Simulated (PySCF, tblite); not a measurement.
# C6H11FGeO: geometry, infrared bands and NMR shifts

Wanted: the infrared bands and NMR shifts of C6H11FGeO (`C[C@@H]1C[C@@]12[GeH2][O]C[C@@H]2F`), by calculation.

Programs: tblite 0.8.0 and PySCF 2.14.0, with density-fitted response routines of our own. Each step states its level of theory. These are calculated values for one molecule in the gas phase, unless marked as measured. Atoms are numbered from 0 throughout.

**1. Starting geometry**

20 atoms, charge 0, multiplicity 1; geometry from: force field or distance geometry start.

Bonds of the start (Å): C0–C1 1.50, C1–C2 1.53, C2–C3 1.51, C3–Ge4 1.94, Ge4–O5 1.81, O5–C6 1.39, C6–C7 1.50, C7–F8 1.40, C3–C1 1.46, C7–C3 1.47, C0–H9 1.10, C0–H10 1.11, C0–H11 1.11, C1–H12 1.13, C2–H13 1.11, C2–H14 1.09, Ge4–H15 1.55, Ge4–H16 1.54, C6–H17 1.11, C6–H18 1.11, C7–H19 1.12.

**2. Geometry optimisation with GFN2-xTB**

The job: settings as JSON, then the geometry in Å.

```
{"job": {"kind": "relax", "xc": "GFN2-xTB", "basis": "xTB"}, "charge": 0, "multiplicity": 1}
C      2.256000     0.246100    -0.864200
C      1.377300     0.153000     0.346800
C      0.952600    -1.275700     0.697100
C     -0.040500    -0.207200     0.316100
Ge    -1.343600     0.436800     1.600900
O     -2.715800     0.452900     0.413400
C     -2.029600     0.687100    -0.768800
C     -0.884000    -0.273800    -0.888200
F     -1.422200    -1.557800    -1.021100
H      1.827700     0.921000    -1.625400
H      3.223800     0.688800    -0.549600
H      2.459800    -0.775100    -1.247200
H      1.711700     0.701100     1.279500
H      0.962200    -1.534600     1.777100
H      1.086000    -2.065600    -0.039100
H     -1.582100    -0.602800     2.731000
H     -1.030000     1.845100     2.142100
H     -1.729400     1.744700    -0.898500
H     -2.750800     0.439600    -1.580700
H     -0.334200    -0.012900    -1.824200
```

Started as:

```
OMP_NUM_THREADS=1 python probes_run.py task.json out
```

The driver reads the jobs from task.json and runs them one after another.

Output:

```text
step      E/eV     max force
  0    -793.19532    2.278
  1    -793.45406    1.077
  2    -793.56574    0.653
  3    -793.61478    0.435
  4    -793.64366    0.415
  5    -793.66937    0.345
  6    -793.68800    0.342
  7    -793.70450    0.271
  8    -793.71896    0.325
  9    -793.73171    0.267
 10    -793.74139    0.196
 11    -793.74823    0.153
 12    -793.75442    0.171
 13    -793.76138    0.187
 14    -793.76847    0.191
 15    -793.77483    0.164
 16    -793.78034    0.171
 17    -793.78604    0.180
 18    -793.79276    0.204
 19    -793.79989    0.216
 20    -793.80663    0.184
 21    -793.81320    0.185
 22    -793.81938    0.192
 23    -793.82492    0.177
 24    -793.82996    0.193
 25    -793.83440    0.146
 26    -793.83827    0.140
 27    -793.84169    0.136
 28    -793.84460    0.117
 29    -793.84715    0.096
 30    -793.84948    0.128
 31    -793.85172    0.138
 32    -793.85414    0.134
 33    -793.85693    0.140
 34    -793.86002    0.139
 35    -793.86335    0.135
 36    -793.86667    0.134
 37    -793.86892    0.142
 38    -793.87113    0.104
 39    -793.87256    0.090
 40    -793.87455    0.084
 41    -793.87583    0.095
 42    -793.87879    0.136
 43    -793.88119    0.121
 44    -793.88343    0.087
 45    -793.88519    0.111
 46    -793.88719    0.128
 47    -793.88918    0.115
 48    -793.89082    0.097
 49    -793.89215    0.076
 50    -793.89339    0.110
 51    -793.89502    0.141
 52    -793.89697    0.118
 53    -793.89978    0.085
 54    -793.90054    0.089
 55    -793.90192    0.061
 56    -793.90278    0.057
 57    -793.90370    0.057
 58    -793.90447    0.064
 59    -793.90534    0.066
 60    -793.90639    0.086
 61    -793.90753    0.085
 62    -793.90852    0.066
 63    -793.90920    0.056
 64    -793.90975    0.045
 65    -793.91022    0.049
 66    -793.91070    0.045
 67    -793.91117    0.046
 68    -793.91163    0.053
 69    -793.91209    0.053
 70    -793.91260    0.047
 71    -793.91324    0.060
 72    -793.91408    0.066
 73    -793.91507    0.085
 74    -793.91608    0.084
 75    -793.91703    0.081
 76    -793.91796    0.064
 77    -793.91896    0.066
 78    -793.91992    0.084
 79    -793.92059    0.080
 80    -793.92110    0.087
 81    -793.92166    0.069
 82    -793.92253    0.065
 83    -793.92322    0.078
 84    -793.92417    0.071
 85    -793.92494    0.070
 86    -793.92560    0.051
 87    -793.92612    0.053
 88    -793.92650    0.048
 89    -793.92684    0.042
 90    -793.92725    0.048
 91    -793.92776    0.049
 92    -793.92835    0.066
 93    -793.92896    0.062
 94    -793.92956    0.057
 95    -793.93017    0.050
 96    -793.93067    0.046
 97    -793.93107    0.046
 98    -793.93141    0.051
 99    -793.93183    0.051
100    -793.93241    0.051
101    -793.93301    0.049
102    -793.93343    0.040
103    -793.93366    0.037
104    -793.93385    0.030
105    -793.93407    0.030
106    -793.93433    0.031
107    -793.93453    0.027
108    -793.93466    0.022
109    -793.93474    0.021
110    -793.93480    0.016
111    -793.93485    0.016
112    -793.93489    0.014
113    -793.93493    0.013
114    -793.93496    0.014
115    -793.93500    0.016
116    -793.93505    0.015
117    -793.93509    0.014
118    -793.93512    0.012
119    -793.93514    0.013
120    -793.93517    0.014
121    -793.93521    0.016
122    -793.93525    0.016
123    -793.93529    0.015
124    -793.93532    0.013
125    -793.93535    0.014
126    -793.93538    0.015
127    -793.93541    0.012
128    -793.93543    0.012
129    -793.93545    0.011
130    -793.93547    0.010
131    -793.93550    0.011
132    -793.93552    0.009
```

Step by step: (not every step is listed)

```tsv
step	energy from step 0 (eV)	largest force (eV/Å)
0	0.0000	2.2782
1	-0.2587	1.0768
2	-0.3704	0.6531
3	-0.4195	0.4347
4	-0.4483	0.4154
5	-0.4740	0.3453
6	-0.4927	0.3422
7	-0.5092	0.2710
8	-0.5236	0.3246
19	-0.6046	0.2156
30	-0.6542	0.1284
41	-0.6805	0.0946
52	-0.7016	0.1176
63	-0.7139	0.0563
74	-0.7208	0.0837
85	-0.7296	0.0698
96	-0.7353	0.0463
107	-0.7392	0.0273
118	-0.7398	0.0122
127	-0.7401	0.0124
128	-0.7401	0.0119
129	-0.7401	0.0107
130	-0.7401	0.0098
131	-0.7402	0.0112
132	-0.7402	0.0087
```

Distances of close pairs at the start and the end, largest changes first:

```tsv
bond	before (Å)	after (Å)	change (Å)
Ge4–H15	1.554	1.508	-0.046
C1–H12	1.132	1.087	-0.046
C1–C3	1.463	1.505	+0.041
C1–C2	1.531	1.495	-0.036
Ge4–H16	1.541	1.506	-0.035
C3–C7	1.472	1.506	+0.034
C2–H13	1.111	1.080	-0.031
C3–Ge4	1.940	1.970	+0.030
```

The end geometry stands in the next job.

**3. Infrared spectrum with GFN2-xTB**

The job: settings as JSON, then the geometry in Å.

```
{"job": {"kind": "ir", "xc": "GFN2-xTB", "basis": "xTB"}, "charge": 0, "multiplicity": 1}
C      2.058779     0.482742    -0.919690
C      1.389402     0.127435     0.385096
C      1.100169    -1.296586     0.737893
C     -0.033753    -0.356194     0.452090
Ge    -1.379272     0.374947     1.690622
O     -2.199213     1.189219     0.328603
C     -1.763995     0.717473    -0.926270
C     -0.891366    -0.526246    -0.773632
F     -1.748037    -1.593633    -0.500661
H      1.728913     1.460341    -1.267859
H      3.138335     0.516850    -0.781868
H      1.839856    -0.251341    -1.690711
H      1.695896     0.772278     1.204440
H      1.252274    -1.631814     1.753249
H      1.311488    -2.052950    -0.005335
H     -2.343029    -0.586808     2.338167
H     -0.959441     1.469698     2.635062
H     -1.191454     1.501349    -1.433617
H     -2.643216     0.473384    -1.529962
H     -0.367486    -0.779465    -1.698655
```

Output:

```text
mode    cm-1     km/mol
  1      61.5      2.92
  2     114.1      0.82
  3     128.3      1.80
  4     138.3      8.11
  5     187.7      1.79
  6     191.6      1.53
  7     280.6      6.29
  8     348.2      8.75
  9     353.8     16.20
 10     382.5     14.33
 11     431.5     24.75
 12     513.2     56.88
 13     523.7     21.22
 14     546.1      6.67
 15     555.2     48.87
 16     616.5    108.65
 17     706.7     85.98
 18     797.1    230.94
 19     846.0      9.20
 20     876.4     40.09
 21     895.0     21.98
 22     902.3      8.86
 23     969.3     15.30
 24     977.0     10.14
 25    1007.6     21.48
 26    1052.2     18.59
 27    1061.6      4.46
 28    1078.2     87.13
 29    1101.1      1.17
 30    1116.7     14.55
 31    1148.4      0.54
 32    1171.8      2.41
 33    1197.4      3.10
 34    1221.1      4.71
 35    1258.7     14.43
 36    1297.1      8.15
 37    1318.3      4.02
 38    1405.0      4.76
 39    1420.1      5.47
 40    1472.3      0.64
 41    1479.1      8.63
 42    1492.0      1.32
 43    1501.3      3.43
 44    1914.8    207.02
 45    1976.6    508.61
 46    2918.7     44.37
 47    2947.0     26.97
 48    2953.8     63.98
 49    2999.8     19.68
 50    3016.1     30.28
 51    3025.3     35.29
 52    3045.0     29.00
 53    3072.6     25.69
 54    3084.4     25.49
```

The strongest bands and the atoms that carry them (share of the mass-weighted mode):

```tsv
cm⁻¹	km/mol	atoms
513	56.9	O5 44 %
616	108.7	H15 59 %, H16 24 %
707	86.0	C6 27 %, O5 20 %, C7 15 %
797	230.9	H16 52 %, H15 46 %
1078	87.1	C6 43 %, O5 25 %, C7 15 %
1915	207.0	H15 68 %, H16 31 %
1977	508.6	H16 68 %, H15 31 %
2954	64.0	H19 82 %
```

**4. Shielding tensors: PBE0/pcSseg-1**

Same as in step 3 but for these lines:

```diff
@@ -1,2 +1,2 @@
-{"job": {"kind": "ir", "xc": "GFN2-xTB", "basis": "xTB"}, "charge": 0, "multiplicity": 1}
+{"job": {"kind": "nmr", "xc": "PBE0", "basis": "pcSseg-1"}, "charge": 0, "multiplicity": 1}
 C      2.058779     0.482742    -0.919690
```

Method: GIAO PBE0/pcSseg-1 NMR shielding, non-relativistic, gas phase.

Output:

```text
coarse grid: 76168 points
cycle   1  E = -2486.1433912513  dE =  7.088e-01  |g| = 1.204e+00  |ddm| = 4.163e+00
cycle   2  E = -2485.8752736247  dE =  2.681e-01  |g| = 1.696e+00  |ddm| = 2.066e+00
cycle   3  E = -2486.3087000287  dE = -4.334e-01  |g| = 2.670e-01  |ddm| = 1.547e+00
cycle   4  E = -2486.3202032094  dE = -1.150e-02  |g| = 8.479e-02  |ddm| = 2.486e-01
cycle   5  E = -2486.3212476699  dE = -1.044e-03  |g| = 1.566e-02  |ddm| = 7.731e-02
cycle   6  E = -2486.3212927002  dE = -4.503e-05  |g| = 5.108e-03  |ddm| = 1.771e-02
cycle   7  E = -2486.3212970789  dE = -4.379e-06  |g| = 9.275e-04  |ddm| = 4.561e-03
final grid: 162192 points
cycle   8  E = -2486.3213060637  dE = -1.020e-07  |g| = 1.201e-03  |ddm| = 5.036e-03
cycle   9  E = -2486.3213058692  dE =  1.944e-07  |g| = 1.648e-03  |ddm| = 2.695e-03
cycle  10  E = -2486.3213063281  dE = -4.589e-07  |g| = 1.230e-04  |ddm| = 1.430e-03
cycle  11  E = -2486.3213063311  dE = -2.998e-09  |g| = 3.391e-05  |ddm| = 1.599e-04
cycle  12  E = -2486.3213063313  dE = -1.619e-10  |g| = 7.253e-06  |ddm| = 3.179e-05
converged SCF energy = -2486.3213063313

GIAO shielding tensors (ppm)
atom      isotropic    diamagn.    paramagn.     s11        s22        s33       span
  0 C      169.799     246.300     -76.501    154.892    165.390    189.115     34.223
  1 C      167.383     250.864     -83.480    137.112    165.026    200.013     62.901
  2 C      171.993     252.295     -80.301    145.516    167.634    202.830     57.314
  3 C      160.465     255.523     -95.058    128.977    148.295    204.122     75.144
  4 Ge    1307.676    2755.408   -1447.732   1232.366   1244.138   1446.524    214.158
  5 O      335.444     401.889     -66.446    290.600    311.179    404.551    113.951
  6 C      109.451     244.816    -135.364     84.050    105.284    139.020     54.969
  7 C       84.560     245.485    -160.926     57.633     79.018    117.027     59.394
  8 F      366.583     477.107    -110.524    307.162    366.445    426.141    118.979
  9 H       30.209      30.299      -0.090     24.751     28.719     37.156     12.405
 10 H       30.013      27.797       2.216     25.071     26.768     38.198     13.127
 11 H       31.337      30.867       0.470     26.154     30.275     37.582     11.428
 12 H       30.514      32.726      -2.213     22.950     29.359     39.232     16.282
 13 H       30.567      32.131      -1.564     24.143     27.482     40.077     15.934
 14 H       30.925      32.404      -1.479     25.569     28.100     39.104     13.535
 15 H       26.259      28.650      -2.391     20.039     20.367     38.371     18.332
 16 H       26.726      29.000      -2.274     20.782     20.903     38.493     17.711
 17 H       27.728      30.612      -2.884     23.519     26.054     33.610     10.091
 18 H       27.059      28.334      -1.275     22.196     25.611     33.371     11.176
 19 H       27.239      32.474      -5.235     22.783     28.723     30.211      7.428
```

It took 1.7 min on 1 thread of Arm Neoverse N1, shared host; peak memory 1 GiB.

The references, computed at this level on geometries of the same kind, shield at (ppm): ¹H TMS 31.72, ¹³C TMS 186.9, ¹⁹F CFCl3 170.9, ¹⁷O H2O 336.1, ⁷³Ge GeMe4 1331. Their shielding less the atom's gives the shift. The references are single molecules in the gas phase, so shifts against H2O, NH3, PH3, H3PO4 or CFCl3 are not on the usual liquid scales and can be off by tens of ppm. Atoms listed in one row are averaged.

```tsv
atoms	environment	σ (ppm)	δ (ppm)
C7	sp3 CH bonded to F	84.6	102.4
C6	sp3 CH2 bonded to O	109.5	77.5
C3	three-membered-ring carbon	160.5	26.5
C1	three-membered-ring carbon	167.4	19.5
C0	methyl carbon	169.8	17.1
C2	three-membered-ring carbon	172.0	14.9
H15	hydrogen on a germanium bonded to C, O, in a 5-membered ring	26.26	5.46
H16	hydrogen on a germanium bonded to C, O, in a 5-membered ring	26.73	4.99
H18	hydrogen on an sp3 CH2 bonded to O	27.06	4.66
H19	hydrogen on an sp3 CH bonded to F	27.24	4.48
H17	hydrogen on an sp3 CH2 bonded to O	27.73	3.99
H12	hydrogen on a three-membered-ring carbon	30.51	1.20
H9, H10, H11	hydrogen on a methyl carbon	30.52	1.20
H13	hydrogen on a three-membered-ring carbon	30.57	1.15
H14	hydrogen on a three-membered-ring carbon	30.92	0.79
Ge4	germanium bonded to C, O, 2 H, in a 5-membered ring	1308	23
O5	oxygen bonded to C, Ge, in a 5-membered ring	335.4	0.6
F8	fluorine on an sp3 carbon	366.6	-195.6
```

The run also stored atomic charges by several schemes (e):

```tsv
atoms	Mulliken	IAO	Hirshfeld	ESP fit
C0	-0.19	-0.42	-0.11	-0.57
C1	-0.25	-0.11	-0.03	0.28
C2	-0.05	-0.28	-0.09	-0.61
C3	-0.64	-0.25	-0.09	-0.03
Ge4	0.82	0.85	0.41	0.54
O5	-0.71	-0.63	-0.26	-0.42
C6	0.22	-0.06	-0.02	-0.14
C7	0.16	0.15	0.05	0.12
F8	-0.34	-0.34	-0.12	-0.23
```

Mayer bond orders: C0–C1 1.05, C1–C2 0.95, C2–C3 0.92, C3–Ge4 0.79, Ge4–O5 0.81, O5–C6 0.93, C6–C7 0.99, C7–F8 0.83, C3–C1 0.88, C7–C3 0.99.

Ring of atoms C1, C2, C3: NICS(0) -42.6, NICS(1) -7.8, NICS(1)zz -20.3 ppm (means of both faces).

In rings of three or four atoms NICS is ruled by the nearby σ bonds, so it says little on aromaticity.

Ring of atoms C3, Ge4, O5, C6, C7: NICS(0) -4.5, NICS(1) -2.6, NICS(1)zz -3.2 ppm (means of both faces).

**5. Results**

| quantity | value |
| --- | --- |
| strongest single infrared mode (GFN2-xTB) | 1977 cm⁻¹, 509 km/mol |
| zero-point energy (GFN2-xTB) | 95.9 kcal/mol |
| ¹³C shifts against TMS (PBE0/pcSseg-1) | 102.4, 77.5, 26.5, 19.5, 17.1, 14.9 ppm |
| ¹H shifts against TMS (PBE0/pcSseg-1, means over atoms taken as alike) | 5.46, 4.99, 4.66, 4.48, 3.99, 1.20, 1.20, 1.15, 0.79 ppm |
| ⁷³Ge shifts against GeMe4 (PBE0/pcSseg-1) | 23 ppm |
| ¹⁷O shifts against H2O (PBE0/pcSseg-1) | 0.6 ppm |
| ¹⁹F shifts against CFCl3 (PBE0/pcSseg-1) | -195.6 ppm |

Relaxing lowered the energy by 0.740 eV in 132 steps; the close pair that moved most is Ge4–H15, from 1.554 to 1.508 Å. No mode is imaginary among the 54: a minimum at this level. The strongest single mode, at 1977 cm⁻¹, moves mainly H16. GFN2-xTB is a fitted tight-binding method: band positions and strengths are rough. Its intensities can rank the bands wrongly. At PBE0/pcSseg-1: The largest span, 214 ppm, is at Ge4, where the paramagnetic term is -1448 ppm. Spin-orbit coupling is left out, which matters for shieldings and couplings at and beside the heavy atoms.
